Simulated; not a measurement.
# TiO2 (SMILES [O]=[Ti]=[O]) at SVWN5/aug-cc-pVDZ

Aim: the vertical singlet–triplet gap of TiO2 at SVWN5/aug-cc-pVDZ, from 2 runs. 

Program for the calculation: unnamed code.

### Step 1. The structure to begin with

TiO2: 3 atoms, total charge 0, spin state singlet. SMILES: `[O]=[Ti]=[O]`. Geometry: relaxed at PBE0-D4/def2-TZVP.

Bond lengths: O1–Ti2 1.628 Å, Ti2–O3 1.628 Å. Angles: O1–Ti2–O3 111.8°.

### Step 2. The energy at SVWN5/aug-cc-pVDZ

The input, input.yaml:

```yaml
crystal:
  periodic: [false, false, false]
  atoms:
    - {symbol: O, position_ang: [0.921000, 0.928800, 0.444600]}
    - {symbol: Ti, position_ang: [0.135000, -0.492000, 0.331600]}
    - {symbol: O, position_ang: [-1.056100, -0.436800, -0.776200]}
basis:
  gaussian:
    orbitals: aug-cc-pVDZ
accuracy: high
output: {orbitals: {seedname: orbitals}}
hamiltonian:
  xc: {name: SVWN5}
```

The run is started by

```console
$ dft run input.yaml --threads 1 --pin off --max-ram 3480MiB --events-out events.jsonl --progress --plain --runs-dir runs
```

What it wrote:

```text
Warning: RAYON_NUM_THREADS=1 ignored (pool sized by the plan → 1); use --threads N
Functional definition: SVWN5
  name "SVWN5"
  exchange = slater_x
  correlation = vwn5_c
2041 factors; integrals over basis functions are off by at most 3.3e-9 eV
mean field evaluation 1: about -27112.3817 eV, gradient 9.6e1 eV
mean field evaluation 2: about -26622.3349 eV, gradient 4.5e2 eV
mean field evaluation 4: about -27126.5946 eV, gradient 2.9e1 eV
mean field evaluation 8: about -27128.1686 eV, gradient 6.5e-1 eV
mean field evaluation 16: about -27128.1703 eV, gradient 7.0e-5 eV
mean field -27128.17029615 eV, -996.9418702493 hartree, gradient 5.1e-8 eV, S^2 0.000000; 0 other end points of the search recorded, 0 dependent functions left out
reference -27128.17030520 eV, -996.9418705819 hartree; 19, 19 occupied and 86, 86 virtual orbitals, 2041 factors
Total energy: -27128.17030520 eV, -996.9418705819 hartree
```

Wall time 8.4 s (1 thread of Arm Neoverse V2, shared host); peak memory 0.27 GiB.

### Step 3. The triplet, same level

The input, molecule.yaml:

```yaml
crystal:
  periodic: [false, false, false]
  atoms:
    - symbol: O
      position_ang: [0.921000, 0.928800, 0.444600]
    - symbol: Ti
      position_ang: [0.135000, -0.492000, 0.331600]
    - symbol: O
      position_ang: [-1.056100, -0.436800, -0.776200]
basis:
  gaussian: {orbitals: aug-cc-pVDZ}
magnetization: {spin_polarized: true, initial_magnetization: 2}
hamiltonian: {xc: {name: SVWN5}}
accuracy: high
output: {orbitals: {seedname: orbitals}}
```

The run is started by

```console
$ dft run molecule.yaml --threads 1 --pin off --max-ram 3480MiB --events-out events.jsonl --progress --plain --runs-dir runs
```

What it wrote:

```text
Warning: RAYON_NUM_THREADS=1 ignored (pool sized by the plan → 1); use --threads N
[... 4 set-up lines as earlier in the session ...]
2041 factors; integrals over basis functions are off by at most 3.3e-9 eV
mean field evaluation 1: about -27117.1021 eV, gradient 4.4e1 eV
mean field evaluation 2: about -27062.7770 eV, gradient 1.2e2 eV
mean field evaluation 4: about -27123.6585 eV, gradient 2.2e1 eV
mean field evaluation 8: about -27125.5692 eV, gradient 2.8e-1 eV
mean field evaluation 16: about -27125.5705 eV, gradient 1.9e-4 eV
mean field evaluation 32: about -27124.9093 eV, gradient 2.5e-3 eV
mean field evaluation 64: about -27125.5688 eV, gradient 1.4e-1 eV
mean field evaluation 96: about -27123.8511 eV, gradient 7.2e0 eV
mean field evaluation 128: about -27124.1587 eV, gradient 3.4e-1 eV
mean field -27125.57050077 eV, -996.8463295314 hartree, gradient 7.9e-8 eV, S^2 2.004168; 11 other end points of the search recorded, 0 dependent functions left out
reference -27125.57050670 eV, -996.8463297492 hartree; 20, 18 occupied and 85, 87 virtual orbitals, 2041 factors
Total energy: -27125.57050670 eV, -996.8463297492 hartree
```

It took 30 s on 1 thread of Arm Neoverse V2, shared host; peak memory 0.37 GiB.

### Step 4. What came out

At SVWN5/aug-cc-pVDZ:

| quantity | value |
| --- | --- |
| singlet: total energy | -996.94187 Eh |
| singlet: HOMO energy | -6.03 eV |
| singlet: LUMO energy | -3.64 eV |
| singlet: HOMO–LUMO gap | 2.38 eV |
| triplet: total energy | -996.84633 Eh |
| triplet: HOMO energy (highest over α and β) | -4.40 eV |
| triplet: ⟨S²⟩ | 2.004 |
| vertical energy of the triplet above the singlet | 2.600 eV |

**Reading.** At this shape the triplet lies 2.60 eV (60 kcal/mol) above the singlet.
